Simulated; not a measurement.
**HMgO: atomisation energy in Python**

How much energy holds HMgO together? Wanted for HMgO: an atomisation energy. SMILES: [OH][Mg].

Program: an electronic-structure code, driven from Python. Level of theory: CAM-B3LYP/cc-pVTZ. These are calculated values, not measurements.

## 1. The system

Bond lengths: O1–Mg2 1.968 Å, O1–H3 1.078 Å. Angles: Mg2–O1–H3 105.1°.

hmgo.xyz, read by the script:

```xyz
3

O    -0.32550   -0.54610   -0.24580
Mg    1.24590    0.16470    0.70260
H    -0.93130    0.31650   -0.47000
```

## 2. Script

tae.py

```python
# -*- coding: utf-8 -*-
'''Energy to split HMgO into its atoms.'''

from collections import Counter

import dft as az


def energy_of(molecule, charge=0, unpaired=0):
    calc = (
        molecule.calculation()
        .basis(gaussian='cc-pVTZ')
        .functional('CAM-B3LYP')
    )
    if charge:
        calc = calc.charge(charge)
    if unpaired:
        calc = calc.spin('collinear', total=unpaired)
    report = calc.run().report
    if report['published_state_doubts']:
        print('  doubts:', report['published_state_doubts'])
    return report['free_energy_ev']


def main():
    system = az.Crystal.molecule_from_extxyz('hmgo.xyz')

    # Hund ground states
    unpaired = {'O': 2, 'Mg': 0, 'H': 1}
    counts = Counter(site.symbol for site in system.cartesian_sites)
    atom_energy = {s: energy_of(az.Crystal.molecule().atom(s, (0, 0, 0)), 0, unpaired[s]) for s in counts}
    whole = energy_of(system, 0, 1)
    for s, e in atom_energy.items():
        print(f'{s:2s} x{counts[s]}  {e:14.5f} eV')
    print(f'HMgO: {whole:.5f} eV')
    split = sum(counts[s] * e for s, e in atom_energy.items()) - whole
    print(f'atomisation energy (no zero-point term): {96.485332 * split:.1f} kJ/mol, {split / sum(counts.values()):.3f} eV an atom')


if __name__ == '__main__':
    main()
```

## 3. Launch

Launch:

```
python tae.py
```

Standard output:

```text
O  x1     -2042.72406 eV
Mg x1     -5444.30757 eV
H  x1       -13.57340 eV
HMgO: -7507.84411 eV
atomisation energy (no zero-point term): 698.5 kJ/mol, 2.413 eV an atom
```

Wall time 3.1 s (1 thread of Arm Neoverse V1, shared host); peak memory 0.19 GiB.

## 4. Run by run

The 4 runs, in the order started:

```
run  system  unpaired or total moment  energy (eV)  <S²>  SCF cycles  CPU time (s)
  1       O                         2   -2042.7241  2.00          12          0.22
  2      Mg                   not set   -5444.3076  0.00          11          0.33
  3       H                         1     -13.5734  0.75           9          0.09
  4    HMgO                         1   -7507.8441  0.75          19             2
```

Totals carry meaning only in balanced differences at one level of theory.

## 5. Summary of results

| quantity | value |
| --- | --- |
| atomisation energy, no zero point | 698.5 kJ/mol |
| runs compared | 4 |

What this shows: Zero-point motion and spin-orbit terms of the atoms are left out, and both would lower it. 698.5 kJ/mol from the electronic energies, without the zero-point term. Caveats:
- The geometry is a force-field or estimated start, not a minimum of this method, and the basis set is short of its limit. All parts are taken at fixed geometry, without zero-point energy.
- The species is open-shell (spin multiplicity 2).
